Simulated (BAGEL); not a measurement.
# B3LYP/cc-pVDZ (density fitting with cc-pvqz-jkfit) run of C2H8BN (SMILES BN(C)C)

What is the energy change on altering one bond length of C2H8BN at B3LYP/cc-pVDZ (density fitting with cc-pvqz-jkfit)? 

Program for the calculation: BAGEL 1.2.2.

**1. The structure to begin with**

The species is C2H8BN (12 atoms), meant as a singlet with charge 0. As SMILES, `BN(C)C`. The coordinates come from a PBE0-D4/def2-TZVP relaxation.

Bond lengths: B1–N2 1.385 Å, N2–C3 1.445 Å, N2–C4 1.445 Å, B1–H5 1.198 Å, B1–H6 1.198 Å, C3–H7 1.096 Å, C3–H8 1.088 Å, C3–H9 1.096 Å, C4–H10 1.096 Å, C4–H11 1.088 Å, C4–H12 1.096 Å. Some angles: B1–N2–C3 123.4°, B1–N2–C4 123.4°, C3–N2–C4 113.1°, N2–B1–H5 118.9°, N2–B1–H6 118.9°, N2–C3–H7 110.9°, N2–C3–H8 109.9°, N2–C3–H9 110.9°, N2–C4–H10 110.9°, N2–C4–H11 109.9°.

**2. The energy at B3LYP/cc-pVDZ (density fitting with cc-pvqz-jkfit)**

input.json

```json
{ "bagel": [

{
  "title": "molecule",
  "basis": "cc-pvdz.json",
  "df_basis": "cc-pvqz-jkfit",
  "angstrom": true,
  "geometry": [
    { "atom": "B", "xyz": [   -0.114400,    1.570600,    0.019700 ] },
    { "atom": "N", "xyz": [   -0.008500,    0.190000,    0.004900 ] },
    { "atom": "C", "xyz": [   -0.578000,   -0.663300,    1.022900 ] },
    { "atom": "C", "xyz": [    0.682700,   -0.544600,   -1.030100 ] },
    { "atom": "H", "xyz": [    0.389000,    2.200100,   -0.866100 ] },
    { "atom": "H", "xyz": [   -0.706400,    2.097000,    0.918000 ] },
    { "atom": "H", "xyz": [   -1.301000,   -1.362400,    0.586800 ] },
    { "atom": "H", "xyz": [   -1.083500,   -0.057600,    1.772800 ] },
    { "atom": "H", "xyz": [    0.201000,   -1.257500,    1.514800 ] },
    { "atom": "H", "xyz": [    0.002400,   -1.239300,   -1.536500 ] },
    { "atom": "H", "xyz": [    1.089600,    0.147000,   -1.765500 ] },
    { "atom": "H", "xyz": [    1.504000,   -1.135200,   -0.607700 ] }
  ]
},
{
  "title": "ks",
  "xc_func": "b3lyp"
},
{
  "title": "print",
  "file": "orbitals.molden",
  "orbitals": true
}

]}
```

The basis set cc-pVDZ is read from a file made from the Basis Set Exchange's data (not shown).

On the command line:

```sh
BAGEL_NUM_THREADS=1 BAGEL input.json > input.out
```

The program printed:

```text
* using 1 threads per process

  ===============================================================
  ===============================================================

  *** Geometry ***

  { "atom" : "B", "xyz" : [     -0.216185,      2.968004,      0.037228 ] },
  { "atom" : "N", "xyz" : [     -0.016063,      0.359048,      0.009260 ] },
  { "atom" : "C", "xyz" : [     -1.092262,     -1.253455,      1.933001 ] },
  { "atom" : "C", "xyz" : [      1.290116,     -1.029145,     -1.946607 ] },
  { "atom" : "H", "xyz" : [      0.735103,      4.157586,     -1.636692 ] },
  { "atom" : "H", "xyz" : [     -1.334903,      3.962756,      1.734769 ] },
  { "atom" : "H", "xyz" : [     -2.458534,     -2.574563,      1.108891 ] },
  { "atom" : "H", "xyz" : [     -2.047518,     -0.108848,      3.350106 ] },
  { "atom" : "H", "xyz" : [      0.379835,     -2.376331,      2.862557 ] },
  { "atom" : "H", "xyz" : [      0.004535,     -2.341938,     -2.903564 ] },
  { "atom" : "H", "xyz" : [      2.059046,      0.277790,     -3.336311 ] },
  { "atom" : "H", "xyz" : [      2.842148,     -2.145217,     -1.148387 ] },

  Number of auxiliary basis functions:      832

  Since a DF basis is specified, we compute 2- and 3-index integrals:
    o Being stored without compression. Storage requirement is 0.061 GB

  Number of basis functions:       96
  Number of electrons      :       32

    * METHOD: MOLECULE                             1.18

  *** Kohn-Sham DFT ***

    * Removing 22840 points whose weight is below 1.00e-10
    * Grid points: 156032

  === Nuclear Repulsion ===
   121.9334609583

       - DIIS with orbital gradients will be used.

  === KS iteration (b3lyp / cc-pvdz.json) ===
      0       -126.86257257          0.11807881           0.79
      1       -127.53361437          0.12755988           0.73
      2       -134.43463030          0.11917581           0.71
      3       -159.75860787          0.03831595           0.72
      4       -160.61535728          0.00842619           0.74
      5       -160.64803203          0.00434892           0.75
      6       -160.65442881          0.00290621           0.76
      7       -160.65650096          0.00220989           0.76
      8       -160.65625650          0.00227089           0.72
      9       -160.65926471          0.00012866           0.74
     10       -160.65927290          0.00002014           0.71
     11       -160.65927312          0.00000432           0.73
     12       -160.65927313          0.00000142           0.73
     13       -160.65927313          0.00000045           0.80
     14       -160.65927313          0.00000030           0.82
     15       -160.65927313          0.00000003           0.79
     16       -160.65927313          0.00000002           0.74
     17       -160.65927313          0.00000000           0.74
    * SCF iteration converged.

    * Permanent dipole moment:
           (   -0.063271,     0.825526,     0.008894) a.u.

    * METHOD: KS                                  15.25

    * METHOD: PRINT                                0.02

  ===============================================================
```

Wall time 17 s (1 thread of Intel Xeon Platinum 8259CL at 2.50GHz (Skylake/Cascade Lake), shared host); peak memory 0.68 GiB.

**3. The distorted shape**

calc.json

```json
{ "bagel": [

{
  "title": "molecule",
  "basis": "cc-pvdz.json",
  "df_basis": "cc-pvqz-jkfit",
  "angstrom": true,
  "geometry": [
    { "atom": "B", "xyz": [       0.037249,       1.388891,      -0.205268 ] },
    { "atom": "N", "xyz": [       0.143149,       0.008291,      -0.220068 ] },
    { "atom": "C", "xyz": [      -0.426351,      -0.845009,       0.797932 ] },
    { "atom": "C", "xyz": [       0.834349,      -0.726309,      -1.255068 ] },
    { "atom": "H", "xyz": [       0.540649,       2.018391,      -1.091068 ] },
    { "atom": "H", "xyz": [      -0.554751,       1.915291,       0.693032 ] },
    { "atom": "H", "xyz": [      -1.149351,      -1.544109,       0.361832 ] },
    { "atom": "H", "xyz": [      -1.083500,      -0.057600,       1.772800 ] },
    { "atom": "H", "xyz": [       0.352649,      -1.439209,       1.289832 ] },
    { "atom": "H", "xyz": [       0.154049,      -1.421009,      -1.761468 ] },
    { "atom": "H", "xyz": [       1.241249,      -0.034709,      -1.990468 ] },
    { "atom": "H", "xyz": [       1.655649,      -1.316909,      -0.832668 ] }
  ]
},

{ "title": "ks", "xc_func": "b3lyp" },

{ "title": "print", "file": "orbitals.molden", "orbitals": true }

]}
```

The basis set cc-pVDZ is read from a file made from the Basis Set Exchange's data (not shown).

On the command line:

```sh
BAGEL_NUM_THREADS=1 BAGEL calc.json > calc.out
```

The program printed:

```text
* using 1 threads per process

  ===============================================================
  ===============================================================

  *** Geometry ***

  { "atom" : "B", "xyz" : [      0.070390,      2.624624,     -0.387900 ] },
  { "atom" : "N", "xyz" : [      0.270512,      0.015668,     -0.415868 ] },
  { "atom" : "C", "xyz" : [     -0.805687,     -1.596836,      1.507873 ] },
  { "atom" : "C", "xyz" : [      1.576691,     -1.372525,     -2.371735 ] },
  { "atom" : "H", "xyz" : [      1.021679,      3.814206,     -2.061820 ] },
  { "atom" : "H", "xyz" : [     -1.048327,      3.619375,      1.309641 ] },
  { "atom" : "H", "xyz" : [     -2.171959,     -2.917943,      0.683763 ] },
  { "atom" : "H", "xyz" : [     -2.047518,     -0.108848,      3.350106 ] },
  { "atom" : "H", "xyz" : [      0.666410,     -2.719711,      2.437429 ] },
  { "atom" : "H", "xyz" : [      0.291110,     -2.685318,     -3.328692 ] },
  { "atom" : "H", "xyz" : [      2.345621,     -0.065591,     -3.761439 ] },
  { "atom" : "H", "xyz" : [      3.128723,     -2.488597,     -1.573514 ] },

  Number of auxiliary basis functions:      832

  Since a DF basis is specified, we compute 2- and 3-index integrals:
    o Being stored without compression. Storage requirement is 0.061 GB

  Number of basis functions:       96
  Number of electrons      :       32

    * METHOD: MOLECULE                             1.13

  *** Kohn-Sham DFT ***

    * Removing 22432 points whose weight is below 1.00e-10
    * Grid points: 156440

  === Nuclear Repulsion ===
   120.8345242173

       - DIIS with orbital gradients will be used.

  === KS iteration (b3lyp / cc-pvdz.json) ===
      0       -126.33218618          0.11742170           0.71
      1       -121.81910596          0.13361496           0.71
      2       -129.78628395          0.14859506           0.72
      3       -153.16321231          0.06916100           0.70
      4       -152.69857891          0.09154157           0.72
      5       -160.54962209          0.01078857           0.71
      6       -160.60159216          0.00561296           0.72
      7       -160.61913655          0.00266947           0.71
      8       -160.62284581          0.00099660           0.70
      9       -160.62324455          0.00053619           0.71
     10       -160.62340773          0.00006051           0.70
     11       -160.62340972          0.00001485           0.70
     12       -160.62340989          0.00000355           0.69
     13       -160.62340989          0.00000114           0.70
     14       -160.62340989          0.00000026           0.70
     15       -160.62340989          0.00000007           0.70
     16       -160.62340989          0.00000003           0.72
     17       -160.62340989          0.00000001           0.70
     18       -160.62340989          0.00000000           0.70
    * SCF iteration converged.

    * Permanent dipole moment:
           (   -0.116428,     0.842468,     0.092973) a.u.

    * METHOD: KS                                  15.07

    * METHOD: PRINT                                0.02

  ===============================================================
```

Wall time 17 s (1 thread of Intel Xeon Platinum 8259CL at 2.50GHz (Skylake/Cascade Lake), shared host); peak memory 0.68 GiB.

**4. Results**

Level: B3LYP/cc-pVDZ (density fitting with cc-pvqz-jkfit).

| quantity | value |
| --- | --- |
| first shape: total energy | -160.65927 Eh |
| first shape: dipole moment | 2.10 D |
| first shape: HOMO energy | -7.09 eV |
| first shape: LUMO energy | 0.28 eV |
| first shape: HOMO–LUMO gap | 7.38 eV |
| distorted shape: total energy | -160.62341 Eh |
| distorted shape: dipole moment | 2.17 D |
| distorted shape: HOMO energy | -7.15 eV |
| distorted shape: LUMO energy | 0.26 eV |
| distorted shape: HOMO–LUMO gap | 7.41 eV |
| energy change with the C3–H8 bond stretched from 1.088 to 1.415 Å | 0.976 eV |

In words: With the C3–H8 bond stretched from 1.088 to 1.415 Å the energy rises by 0.98 eV (94.2 kJ/mol). The first shape isn't relaxed at this level, so the change isn't measured from a minimum.
